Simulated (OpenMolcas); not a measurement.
# A workflow on CH6O3Sn (SMILES C[Sn](O)(O)O), part 2 of 3

OpenMolcas 26.06. The steps go on from the part before.

### Step 5. The energy along one coordinate at SC-NEVPT2(2,2)/ANO-RCC-VDZP (DKH2, RICD fitting, pt2 variant SC-NEVPT2) (run 4)

The input, step4.input:

```
>>> COPY $CurrDir/step2.RasOrb $Project.RasOrb
>>> ForEach K in (1, 2, 3, 4, 5, 6, 7, 8, 9)
&GATEWAY
Coord=$CurrDir/point$K.xyz
Basis=ANO-RCC-VDZP
Group=NoSym
RICD
&SEWARD
&RASSCF
FileOrb=$Project.RasOrb
Spin=1
Nactel=2 0 0
Inactive=42
Ras2=2
OrbListing=Nothing
&CASPT2
SC-NEVPT2
Frozen=22
>>> EndDo
```

The run is started by

```console
$ export MOLCAS_MEM=1860
$ pymolcas step4.input > step4.log
```

Log:

```text
--- Start Module: gateway ---

                                              &GATEWAY

                       available to each process: 1.9 GB of memory, 1 thread

++    Symmetry information:
      ---------------------

                    Character Table for C1

                             E
                    a        1  x, y, xy, Rz, z, xz, Ry, yz, Rx, I
--

++    Basis set information:
      ----------------------

      Basis set label: C.ANO-RCC...3S2P1D.

      Electronic valence basis set:
      ------------------
      Associated Effective Charge   6.000000 au
      Associated Actual Charge      6.000000 au
      Nuclear Model: Point charge

      Shell  nPrim  nBasis  Cartesian Spherical Contaminant
         s      14       3        X
         p       9       2        X
         d       4       1                 X

      Basis set label: SN.ANO-RCC...6S5P3D1F.

      Electronic valence basis set:
      ------------------
      Associated Effective Charge  50.000000 au
      Associated Actual Charge     50.000000 au
      Nuclear Model: Point charge

      Shell  nPrim  nBasis  Cartesian Spherical Contaminant
         s      22       6        X
         p      19       5        X
         d      13       3                 X
         f       5       1                 X

      Basis set label: O.ANO-RCC...3S2P1D.

      Electronic valence basis set:
      ------------------
      Associated Effective Charge   8.000000 au
      Associated Actual Charge      8.000000 au
      Nuclear Model: Point charge

      Shell  nPrim  nBasis  Cartesian Spherical Contaminant
         s      14       3        X
         p       9       2        X
         d       4       1                 X

      Basis set label: H.ANO-RCC...2S1P.

      Electronic valence basis set:
      ------------------
      Associated Effective Charge   1.000000 au
      Associated Actual Charge      1.000000 au
      Nuclear Model: Point charge

      Shell  nPrim  nBasis  Cartesian Spherical Contaminant
         s       8       2        X
         p       4       1        X
--

++    Molecular structure info:
      -------------------------

                    ************************************************
                    **** Cartesian Coordinates / bohr, angstrom ****
                    ************************************************

     Center  Label                x              y              z                     x              y              z
        1      C1              -3.066135       1.728202       0.409394             -1.622529       0.914525       0.216642
        2      SN2              0.480880      -0.053791       0.059606              0.254471      -0.028465       0.031542
        3      O3               1.267290      -2.231738       2.949016              0.670621      -1.180985       1.560552
[... 7 lines of this table left out ...]
       11      H11              1.318180      -3.864821      -2.544645              0.697551      -2.045175      -1.346568

                    ***************************************
                    *    InterNuclear Distances / bohr    *
                    ***************************************

               1 C1            2 SN2           3 O3            4 O4            5 O5            6 H6
    1 C1       0.000000
    2 SN2      3.984868        0.000000
    3 O3       6.396044        3.702781        0.000000
    4 O4       6.396983        3.702768        5.922278        0.000000
[... 6 lines of this table left out ...]
   11 H11      7.696133        4.691177        5.731479        6.940299        1.815853        9.169735

               7 H7            8 H8            9 H9           10 H10          11 H11
    7 H7       0.000000
    8 H8       3.369325        0.000000
    9 H9       9.342227        7.955708        0.000000
   10 H10      8.166274        9.341989        6.671146        0.000000
   11 H11      7.955826        8.165835        6.669986        6.670543        0.000000

                    *******************************************
                    *    InterNuclear Distances / angstrom    *
                    *******************************************

               1 C1            2 SN2           3 O3            4 O4            5 O5            6 H6
    1 C1       0.000000
    2 SN2      2.108701        0.000000
    3 O3       3.384641        1.959427        0.000000
    4 O4       3.385138        1.959420        3.133935        0.000000
[... 6 lines of this table left out ...]
   11 H11      4.072618        2.482464        3.032968        3.672648        0.960908        4.852415

               7 H7            8 H8            9 H9           10 H10          11 H11
    7 H7       0.000000
    8 H8       1.782970        0.000000
    9 H9       4.943694        4.209979        0.000000
   10 H10      4.321406        4.943568        3.530218        0.000000
   11 H11      4.210042        4.321174        3.529605        3.529899        0.000000

                    **************************************
                    *    Valence Bond Angles / degree    *
                    **************************************
                          Atom centers                 Phi
                      6 H6       1 C1       7 H7       109.89
                      6 H6       1 C1       8 H8       109.89
                      7 H7       1 C1       8 H8       109.89
--

            Nuclear Potential Energy            561.09302898 au

--- Stop Module: gateway /rc=_RC_ALL_IS_WELL_ ---
--- Module gateway spent 6 seconds ---

--- Start Module: seward ---

                                              &SEWARD

[... 124 lines left out ...]
                                         RASSCF iterations: Energy and convergence statistics
[... 23 lines left out ...]
      conf/sym  11     Coeff  Weight
[... 24 lines left out ...]
      Final state energy(ies):
[... 113 lines left out ...]
      Spin density orbitals for root   1 are written to the SPDORB.1 file
[... 93 lines left out ...]
      Reference energy:       -6438.7241602597
[... 16 lines left out ...]
      Total energy:           -6439.8835816268
[... 302 lines left out ...]
      Convergence after 10 iterations
[... 16 lines left out ...]
      Natural orbitals and occupation numbers for root  1
[... 23 lines left out ...]
::    RASSCF root number  1 Total energy:  -6438.73548465
[... 122 lines left out ...]
 ###    WARNING: User changed nr of frozen orbitals.                         ###
[... 84 lines left out ...]
      Total energy:           -6439.8946515754
[... 15 lines left out ...]
      Reference weight:           0.75805
[... 308 lines left out ...]
      Note: transformation to natural orbitals
[... 12 lines left out ...]
      *                                                    Final results                                                     *
[... 20 lines left out ...]
      Von Neumann Entropy (Root   1) =  0.09296
[... 167 lines left out ...]
      Imaginary shift                            0.00
[... 40 lines left out ...]
      Reference weight:           0.75756
[... 27 lines left out ...]
::    SC-NEVPT2 Root  1     Total energy:  -6439.88979208
[... 297 lines left out ...]
      printout of CI-coefficients larger than  0.05 for root  1
[... 12 lines left out ...]
++    Final optimization conditions:
[... 46 lines left out ...]
      Dipole Moment (debye):
[... 156 lines left out ...]
 Compute H0 matrices for state    1
[... 29 lines left out ...]
  FINAL SC-NEVPT2 RESULT:
[... 227 lines left out ...]
      Nuclear repulsion energy =  558.03417046
[... 91 lines left out ...]
      energy=   -6438.676348
[... 15 lines left out ...]
      RASSCF energy for state  1                  -6438.67634850
[... 122 lines left out ...]
      Natural orbitals for root   1 are written to the RASORB.1 file
[... 92 lines left out ...]
  FINAL PC-NEVPT2 RESULT:
[... 15 lines left out ...]
      Reference energy:       -6438.6763484965
[... 292 lines left out ...]
                                         RASSCF iterations: Energy and convergence statistics
[... 23 lines left out ...]
      conf/sym  11     Coeff  Weight
[... 24 lines left out ...]
      Final state energy(ies):
[... 113 lines left out ...]
      Spin density orbitals for root   1 are written to the SPDORB.1 file
[... 93 lines left out ...]
      Reference energy:       -6438.6368744514
[... 16 lines left out ...]
      Total energy:           -6439.7891908021
[... 300 lines left out ...]
      Convergence after 11 iterations
[... 16 lines left out ...]
      Natural orbitals and occupation numbers for root  1
[... 23 lines left out ...]
::    RASSCF root number  1 Total energy:  -6438.60326751
[... 122 lines left out ...]
 ###    WARNING: User changed nr of frozen orbitals.                         ###
[... 84 lines left out ...]
      Total energy:           -6439.7519216918
[... 15 lines left out ...]
      Reference weight:           0.75774
[... 306 lines left out ...]
      Note: transformation to natural orbitals
[... 12 lines left out ...]
      *                                                    Final results                                                     *
[... 20 lines left out ...]
      Von Neumann Entropy (Root   1) =  0.83530
[... 166 lines left out ...]
      Imaginary shift                            0.00
[... 40 lines left out ...]
      Reference weight:           0.75868
[... 27 lines left out ...]
::    SC-NEVPT2 Root  1     Total energy:  -6439.72553359
[... 295 lines left out ...]
      printout of CI-coefficients larger than  0.05 for root  1
[... 12 lines left out ...]
++    Final optimization conditions:
[... 46 lines left out ...]
      Dipole Moment (debye):
[... 60 lines left out ...]
      NBO located      1.000 non-bonded electrons on atom SN2
      NBO located      1.000 non-bonded electrons on atom SN2
      NBO located      1.000 non-bonded electrons on atom SN2
      NBO located      1.000 non-bonded electrons on atom SN2
      NBO located      1.000 non-bonded electrons on atom SN2
      NBO located      1.000 non-bonded electrons on atom SN2
      NBO located      1.000 non-bonded electrons on atom SN2
      NBO located      1.000 non-bonded electrons on atom SN2
      NBO located      1.000 non-bonded electrons on atom SN2
      NBO located      0.999 non-bonded electrons on atom O3
      NBO located      0.999 non-bonded electrons on atom O4
      NBO located      0.999 non-bonded electrons on atom O5
      The remaining   17.187 electrons are to be considered as diffuse
--

--

      Average orbitals are written to the RASORB file
      Natural orbitals for root   1 are written to the RASORB.1 file
      Spin density orbitals for root   1 are written to the SPDORB.1 file

--- Stop Module: rasscf /rc=_RC_ALL_IS_WELL_ ---
--- Module rasscf spent 12 seconds ---

--- Start Module: caspt2 ---

                                              &CASPT2

                       available to each process: 1.9 GB of memory, 1 thread

 ###############################################################################
 ###    WARNING: User changed nr of frozen orbitals.                         ###
 ###############################################################################

++    Wave function specifications:
      -----------------------------

      Number of closed shell electrons          40
      Number of electrons in active shells       2
      Max number of holes in RAS1 space          0
      Max number of electrons in RAS3 space      0
      Number of inactive orbitals               20
      Number of active orbitals                  2
      Number of secondary orbitals              85
      Spin quantum number                      0.0
      State symmetry                             1
      Number of CSFs                             3
      Number of CASSCF root(s) available         1
      NEVPT2 state passed to geometry opt.       1
      A file JOBMIX will be created
      This is a CASSCF or RASSCF reference function
--

++    Orbital specifications:
      -----------------------

      Symmetry species                           1
                                                 a
      Frozen orbitals                           22
      Inactive orbitals                         20
      Active orbitals                            2
      Secondary orbitals                        85
      Deleted orbitals                           0
      Number of basis functions                129
--

++    NEVPT2 specifications:
      ----------------------

      Type of calculation                        SS-NEVPT2
      Internal contraction for energies          partially and strongly contracted
                                                 (PC-NEVPT2 and SC-NEVPT2)
      Denominator threshold for SC-NEVPT2        1.00E-09
      Fock operator                              state-specific
      0th-order Hamiltonian                      DYALL
      IPEA shift                                 0.00
      Real shift                                 0.00
      Imaginary shift                            0.00
      The input orbitals will be transformed to quasi-canonical
--

--------------------------------------------------------------------------------
 Estimated memory requirements:
  POLY3 :                   250070
  RHS:                     1830896
  SIGMA :                  1785100
  PRPCTL:                        0
 Available workspace:    232480062

++ NEVPT2 computation for group   1

********************************************************************************
 Multi-State initialization phase begins for group   1
--------------------------------------------------------------------------------
********************************************************************************
 Compute H0 matrices for state    1
--------------------------------------------------------------------------------
--------------------------------------------------------------------------------
 H0 matrices have been computed.

********************************************************************************
  NEVPT2 EQUATION SOLUTION
--------------------------------------------------------------------------------

  Total nr of NEVPT2 parameters:
   Before reduction:     1832645
   After  reduction:     1813725

 Variance of |WF0>:       5.1362415068
-----------------------------------------------------------------------------------------------------------------------------

  FINAL PC-NEVPT2 RESULT:

      Reference energy:       -6438.5708557641
      E2 (Non-variational):      -1.1429682573
      E2 (Variational):          -1.1429682573
      Total energy:           -6439.7138240214
      Residual norm:              0.0000000000
      Reference weight:           0.75936

      Contributions to the PC-NEVPT2 correlation energy
      Active & Virtual Only:         -0.0001515386
      One Inactive Excited:          -0.0391310699
      Two Inactive Excited:          -1.1036856488

  FINAL SC-NEVPT2 RESULT:

      Reference energy:       -6438.5708557641
      E2 (Non-variational):      -1.1429220060
      E2 (Variational):          -1.1429220060
      Total energy:           -6439.7137777701
      Residual norm:              0.0000000000
      Reference weight:           0.75943

      Contributions to the SC-NEVPT2 correlation energy
      Active & Virtual only:         -0.0001515857
      One Inactive Excited:          -0.0390854276
      Two Inactive Excited:          -1.1036849927

   (Skip denominator check etc. with SC-NEVPT2 wavefunction)

   (Skipping property calculation,
    use PROP keyword to activate)
--

  Total SC-NEVPT2 energies:
::    SC-NEVPT2 Root  1     Total energy:  -6439.71377777

  A NEW JOBIPH FILE NAMED 'JOBMIX' IS PREPARED.
********************************************************************************
--- Stop Module: caspt2 /rc=_RC_ALL_IS_WELL_ ---
--- Module caspt2 spent 2 seconds ---

>>> END FOREACH

.##################.
.# Happy landing! #.
.##################.

    Timing: Wall=263.72 User=249.00 System=14.55
```

It took 4.4 min on 1 thread of Arm Neoverse V1, shared host; peak memory 0.37 GiB.

The scan, from its lowest point:

| H6–C1 (Å) | energy (kJ/mol) |
| --- | --- |
| 0.980 | 28.9 |
| 1.089 | 0.0 |
| 1.198 | 12.6 |
| 1.361 | 68.5 |
| 1.579 | 164.8 |
| 1.851 | 276.8 |
| 2.178 | 374.8 |
| 2.614 | 443.9 |
| 3.267 | 474.8 |

[end of part 2 of 3]
